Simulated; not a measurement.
# HgPdF6: one candidate structure

Where does HgPdF6 go from the start given, ZrTiF6 type (Fm-3m, No. 225)?

Computed with an electronic-structure code (DFT PBE, scalar-relativistic, plane waves, PAW, unless a step's input says otherwise).

2 further runs of the same task are left out: 1 that didn't finish, 1 set aside as unsound or not needed.

## Step 1: The structure to begin with

It takes space group Fm-3m (No. 225, cubic). The conventional cell has a = 8.218 Å, b = 8.218 Å, c = 8.218 Å, α = 90.00°, β = 90.00°, γ = 90.00°. Hg (site symmetry m-3m) has 6 F at 2.00 Å in its first shell of neighbours. Pd (site symmetry m-3m) has 6 F at 2.11 Å in its first shell of neighbours. Around F (site symmetry 4mm) lie 1 Hg at 2.00 Å and 1 Pd at 2.11 Å.

As a file:

```cif
data_structure
_symmetry_space_group_name_H-M 'Fm-3m'
_symmetry_Int_Tables_number 225
_cell_length_a 8.2179
_cell_length_b 8.2179
_cell_length_c 8.2179
_cell_angle_alpha 90.000
_cell_angle_beta 90.000
_cell_angle_gamma 90.000
_cell_volume 554.99
loop_
_atom_site_label
_atom_site_type_symbol
_atom_site_symmetry_multiplicity
_atom_site_Wyckoff_symbol
_atom_site_fract_x
_atom_site_fract_y
_atom_site_fract_z
_atom_site_occupancy
Hg1 Hg 4 a 0.00000 0.00000 0.00000 1
Pd1 Pd 4 b 0.50000 0.00000 0.00000 1
F1 F 24 e 0.50000 0.00000 0.74318 1
```

## Step 2: A first look at the start

Contents of input.yaml:

```yaml
crystal:
  lattice:
    - [0.0, 4.1089508172, 4.1089508172]
    - [4.1089508172, 0.0, 4.1089508172]
    - [4.1089508172, 4.1089508172, 0.0]
  atoms:
    - { symbol: Hg, position: [0.0, 0.0, 0.0] }
    - { symbol: Pd, position: [0.5, 0.5, 0.5] }
    - { symbol: F, position: [0.24318, 0.24318, 0.75682] }
    - { symbol: F, position: [0.75682, 0.75682, 0.24318] }
    - { symbol: F, position: [0.75682, 0.24318, 0.24318] }
    - { symbol: F, position: [0.24318, 0.75682, 0.75682] }
    - { symbol: F, position: [0.24318, 0.75682, 0.24318] }
    - { symbol: F, position: [0.75682, 0.24318, 0.75682] }
basis:
  ecutwfc: 420
kpoints:
  mp_grid: { grid: [4, 4, 4] }
hamiltonian:
  xc: pbe
scf:
  occupations: { method: gaussian, width: 0.1 }
  lower_state_search: "off"
output:
  forces: true
  stress: true
  eigenvalues: true
```

The run is started by

```bash
> dft run input.yaml --threads 1 --pin off --max-ram 2560MiB --backend cpu --events-out ev --progress --plain --runs-dir out
```

The program printed (excerpt; [...] marks lines left out):

```text
Warning: RAYON_NUM_THREADS=1 ignored (pool sized by the plan → 1); use --threads N
[...]
Pseudopotentials: kind: paw
Pseudopotential: Hg, paw, valence charge 20, recommended cutoff 420 eV (normal), Hg.paw
Pseudopotential: Pd, paw, valence charge 18, recommended cutoff 420 eV (normal), Pd.paw
Pseudopotential: F, paw, valence charge 7, recommended cutoff 420 eV (normal), F.paw
Functional definition: PBE
[...]
Crystal: 8 atoms, lattice volume = 138.747 Å³
Basis set: ecut = 420 eV, 2733 PW (Γ), exchange–correlation on 80×80×80 points (8 copies of the dense FFT grid, shifted against one another)
Bands: 48, of which v1, the nominal top of the filled ones, is band 40 counted from 1 (39 counted from 0)
Symmetry: 48 space group operations
[...]
Entropy (-TS):   -0.010000 eV (-1.250 meV/atom)
Fermi energy:    2.270685 eV
[...]
--- Forces (eV/Å), atoms counted from 1 ---
  atom   1  Hg     0.00000000    -0.00000000     0.00000000
  atom   2  Pd     0.00000000    -0.00000000     0.00000000
  atom   3  F      0.00000000    -0.00000000     3.12091628
  atom   4  F      0.00000000     0.00000000    -3.12091628
  atom   5  F      3.12091628     0.00000000    -0.00000000
  atom   6  F     -3.12091628    -0.00000000     0.00000000
  atom   7  F     -0.00000000     3.12091628    -0.00000000
  atom   8  F      0.00000000    -3.12091628    -0.00000000
[...]
--- Stress (GPa, compression-positive) ---
        6.430204       0.000000      -0.000000
       -0.000000       6.430204       0.000000
        0.000000       0.000000       6.430204
  P = ⅓ Tr σ = 6.4302 GPa (64.302 kbar)
--- Band table (eV; the first three rows and the last of 8) ---
[...]
```

It took 2.8 s on 1 thread of Intel Xeon 6975P-C (Granite Rapids), shared host; peak memory 0.46 GiB.

With stress or forces this large, a rough relaxation on a coarse mesh goes ahead of the careful one.

[end of part 1 of 3]
